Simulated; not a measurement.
# C2H6AlCl: rigid scan of one bond length, by script

How does the energy of C2H6AlCl change as one bond is stretched? The task is a rigid scan of one bond length, for C2H6AlCl. SMILES: C[CH2][AlH][Cl].

Program: the Python package of the program. Level of theory: r2SCAN0/cc-pVDZ. These are calculated values, not measurements.

## 1. Starting point

Bond lengths: C1–C2 1.457 Å, C2–Al3 1.990 Å, Al3–Cl4 2.164 Å, C1–H5 1.151 Å, C1–H6 1.149 Å, C1–H7 1.138 Å, C2–H8 1.133 Å, C2–H9 1.100 Å, Al3–H10 1.638 Å. Angles (14 of 15 angles, heavy atoms first): C1–C2–Al3 110.2°, C2–Al3–Cl4 123.2°, C1–C2–H8 109.4°, C1–C2–H9 110.6°, Al3–C2–H8 107.7°, Al3–C2–H9 110.3°, C2–C1–H5 112.8°, C2–C1–H6 112.5°, C2–C1–H7 113.3°, C2–Al3–H10 118.2°, Cl4–Al3–H10 118.6°, H8–C2–H9 108.6°, H5–C1–H6 105.2°, H5–C1–H7 107.3°.

No structure file is read: the coordinates are typed or built in the script.

## 2. The code

File run_scan.py:

```python
# -*- coding: utf-8 -*-
'''Potential curve of C2H6AlCl along one bond.'''

import dft
import matplotlib.pyplot as plt
import numpy as np


def main():
    mol = (
        dft.Crystal.molecule()
        .atom('C', (-0.8735, 0.8439, 0.2535))
        .atom('C', (-0.065, -0.2869, 0.6891))
        .atom('Al', (1.2025, -0.8213, -0.7492))
        .atom('Cl', (0.5636, -1.4524, -2.7184))
        .atom('H', (-1.5058, 0.6072, -0.6791))
        .atom('H', (-1.6288, 1.1773, 1.0521))
        .atom('H', (-0.2583, 1.7724, 0.0185))
        .atom('H', (0.5471, 0.0147, 1.5937))
        .atom('H', (-0.7062, -1.1367, 0.9675))
        .atom('H', (2.8073, -0.7696, -0.4246))
    )

    symbols = [site.symbol for site in mol.cartesian_sites]
    start = np.array([site.position_ang for site in mol.cartesian_sites])
    axis = (start[5] - start[0]) / np.linalg.norm(start[5] - start[0])
    moving = [5]
    lengths, energies = [1.011, 1.057, 1.103, 1.149, 1.195, 1.241, 1.286, 1.355], []
    for length in lengths:
        xyz = start.copy()
        xyz[moving] += (length - np.linalg.norm(start[5] - start[0])) * axis
        point = dft.Crystal.molecule()
        for symbol, place in zip(symbols, xyz):
            point = point.atom(symbol, place.tolist())
        base = (
            point.calculation()
            .basis(gaussian='cc-pVDZ')
            .functional('r2scan0')
        )
        rep = base.run().report
        energies.append(rep['free_energy_ev'])
        print(f'r = {length:6.3f} A  E = {energies[-1]:.5f} eV  <S^2> = {abs(rep["mean_field"]["state"]["spin_squared"]):.3f}')

    # quartic fit about the minimum
    fit = np.polynomial.Polynomial.fit(lengths, np.array(energies) - min(energies), 4).convert()
    roots = [r.real for r in fit.deriv().roots() if abs(r.imag) < 1e-9 and fit.deriv(2)(r.real) > 0]
    r_e = min(roots, key=lambda r: abs(r - lengths[int(np.argmin(energies))]))
    print(f'minimum of the fit at {r_e:.4f} A, force constant {fit.deriv(2)(r_e):.2f} eV/A^2')
    plt.figure(figsize=(4.5, 3))
    plt.plot(lengths, np.array(energies) - min(energies), 'o-')
    plt.xlabel('bond length (A)')
    plt.ylabel('E - E(min) (eV)')
    plt.tight_layout()
    plt.savefig('scan.png', dpi=100)


if __name__ == '__main__':
    main()
```

## 3. The calls as engine input

The engine receives this input (first run):

```yaml
crystal:
  periodic: [false, false, false]
  atoms:
    - { symbol: C, position_ang: [-0.8735, 0.8439, 0.2535] }
    - { symbol: C, position_ang: [-0.065, -0.2869, 0.6891] }
    - { symbol: Al, position_ang: [1.2025, -0.8213, -0.7492] }
    - { symbol: Cl, position_ang: [0.5636, -1.4524, -2.7184] }
    - { symbol: H, position_ang: [-1.5058, 0.6072, -0.6791] }
    - { symbol: H, position_ang: [-1.5382879257135111, 1.1373467025458555, 0.9563990301533297] }
    - { symbol: H, position_ang: [-0.2583, 1.7724, 0.0185] }
    - { symbol: H, position_ang: [0.5471, 0.0147, 1.5937] }
    - { symbol: H, position_ang: [-0.7062, -1.1367, 0.9675] }
    - { symbol: H, position_ang: [2.8073, -0.7696, -0.4246] }
basis:
  gaussian:
    orbitals: cc-pVDZ
hamiltonian:
  xc: r2scan0
```

## 4. Running it

The run is started by

```sh
$ python run_scan.py
```

Output:

```text
r =  1.011 A  E = -21289.72569 eV  <S^2> = 0.000
r =  1.057 A  E = -21289.85103 eV  <S^2> = 0.000
r =  1.103 A  E = -21289.88615 eV  <S^2> = 0.000
r =  1.149 A  E = -21289.85223 eV  <S^2> = 0.000
r =  1.195 A  E = -21289.76596 eV  <S^2> = 0.000
r =  1.241 A  E = -21289.64050 eV  <S^2> = 0.000
r =  1.286 A  E = -21289.48978 eV  <S^2> = 0.000
r =  1.355 A  E = -21289.22197 eV  <S^2> = 0.000
minimum of the fit at 1.1015 A, force constant 33.00 eV/A^2
```

Wall time 51 s (1 thread of Arm Neoverse V1, shared host); peak memory 0.3 GiB.

## 5. What changed from run to run

The engine's inputs for some of the other runs:

Run 2, against run 1:

```diff
@@ -9 +9 @@
-    - { symbol: H, position_ang: [-1.5382879257135111, 1.1373467025458555, 0.9563990301533297] }
+    - { symbol: H, position_ang: [-1.5685354475560644, 1.150698382384737, 0.9883805883996731] }
```

Run 3, against run 1:

```diff
@@ -9 +9 @@
-    - { symbol: H, position_ang: [-1.5382879257135111, 1.1373467025458555, 0.9563990301533297] }
+    - { symbol: H, position_ang: [-1.598782969398618, 1.1640500622236187, 1.0203621466460164] }
```

Run 5, against run 1:

```diff
@@ -9 +9 @@
-    - { symbol: H, position_ang: [-1.5382879257135111, 1.1373467025458555, 0.9563990301533297] }
+    - { symbol: H, position_ang: [-1.6592780130837248, 1.190753421901382, 1.0843252631387035] }
```

## 6. Run by run

One row for each of the 8 runs:

```csv
run,distance (Å),energy from run 3 (eV),SCF cycles,CPU time (s)
1,1.01,0.1605,17,6.5
2,1.06,0.0351,17,6
3,1.10,0.0000,17,6.1
4,1.15,0.0339,16,6
5,1.20,0.1202,16,6
6,1.24,0.2457,16,6.5
7,1.29,0.3964,16,6.4
8,1.35,0.6642,17,6.4
```

## 7. Results

| quantity | value |
| --- | --- |
| bond length at the fit's minimum | 1.1015 Å |
| runs compared | 8 |
| range of energy | 0.664 eV |
| lowest point, distance (Å) | 1.10 |

In words: The lowest point, at 1.10, lies inside the range. The ends stand 0.16 and 0.664 eV above it. The distance scanned is the script's pair 0, 5. The rest of the molecule is held rigid at a force-field or estimated start geometry, and the basis set is modest; single-reference methods fail as a bond breaks. The orbitals are restricted, so S² is zero by construction.
